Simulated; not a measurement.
**LiAg: how the settings move a single-point run**

Aim: see which settings change the result for LiAg, by how much, and at what cost.

Computed with an electronic-structure code (reference: DFT, PBEsol, PAW with the program's default frozen-core files, scalar-relativistic, unless a step's input says otherwise).

**1. Starting point**

The structure is cubic, space group Pm-3m (No. 221). The conventional cell has a = 3.123 Å, b = 3.123 Å, c = 3.123 Å, α = 90.00°, β = 90.00°, γ = 90.00°. Li (site symmetry m-3m) has 8 Ag at 2.70 Å as nearest neighbours. Ag (site symmetry m-3m) is surrounded by 8 Li at 2.70 Å.

Structure file:

```cif
data_structure
_symmetry_space_group_name_H-M 'P 1'
_symmetry_Int_Tables_number 1
_cell_length_a 3.1227
_cell_length_b 3.1227
_cell_length_c 3.1227
_cell_angle_alpha 90.000
_cell_angle_beta 90.000
_cell_angle_gamma 90.000
_cell_volume 30.45
loop_
_atom_site_label
_atom_site_type_symbol
_atom_site_fract_x
_atom_site_fract_y
_atom_site_fract_z
_atom_site_occupancy
Li1 Li 0.50000 0.50000 0.50000 1
Ag1 Ag 0.00000 0.00000 0.00000 1
```

**2. Reference**

input.yaml

```yaml
crystal:
  lattice:
    - [3.12274033, 0.0, 0.0]
    - [0.0, 3.12274033, 0.0]
    - [0.0, 0.0, 3.12274033]
  atoms:
    - { symbol: Li, position: [0.5, 0.5, 0.5] }
    - { symbol: Ag, position: [0.0, 0.0, 0.0] }
kpoints:
  mp_grid: { grid: [10, 10, 10] }
scf:
  occupations: { method: fermi_dirac, width: 0.05 }
hamiltonian:
  xc: pbesol
  pseudopotentials: { kind: paw }
output:
  forces: true
  stress: true
  eigenvalues: true
  efg: { contact_densities: true }
  populations: true
```

Launch:

```sh
$ dft run input.yaml --threads 1 --pin off --max-ram 2048MiB --backend cpu --events-out ev --progress --plain --runs-dir out
```

**3. Changed: scf.algorithm density_mixing, xc_grid 2**

input.yaml, as its differences from that of step 2:

```diff
@@ -12,2 +12,3 @@
   occupations: { method: fermi_dirac, width: 0.05 }
+  algorithm: density_mixing
 hamiltonian:
@@ -21 +22,3 @@
   populations: true
+basis:
+  xc_grid: 2
```

Q: Predict the outcome of this session. Wanted: for each run, ending; energy change; pressure; gap; force.

As calculated:

```csv
run,ending,energy change,pressure (GPa),gap (eV),force (eV/Å),cycles,time
reference,converged,0,-1.0,0.00,0.00,6,2.4 s
"1: scf.algorithm density_mixing, xc_grid 2",converged,0.0 meV/atom,-1.0,0.00,0.00,6,2.4 s
```

Residual by cycle in the longest SCF loop of each run; runs are numbered as in the table. The quantity is the density residual dr2, in eV.

```csv
cycle,reference,run 1
1,0.0129,0.0129
2,0.00571,0.00571
3,3.9e-5,3.9e-5
4,6.8e-7,6.8e-7
5,1.1e-8,1.1e-8
6,2.9e-10,2.9e-10
```

What this shows: Energy and cycle count are those of the reference, so the typed solver changed nothing here.

Two timed runs behind this (inputs of 2 atoms) needed 2.4 s of wall time each, on one thread of AMD EPYC 7B13 (Zen 3). The hosts were shared, and the program was a development build.
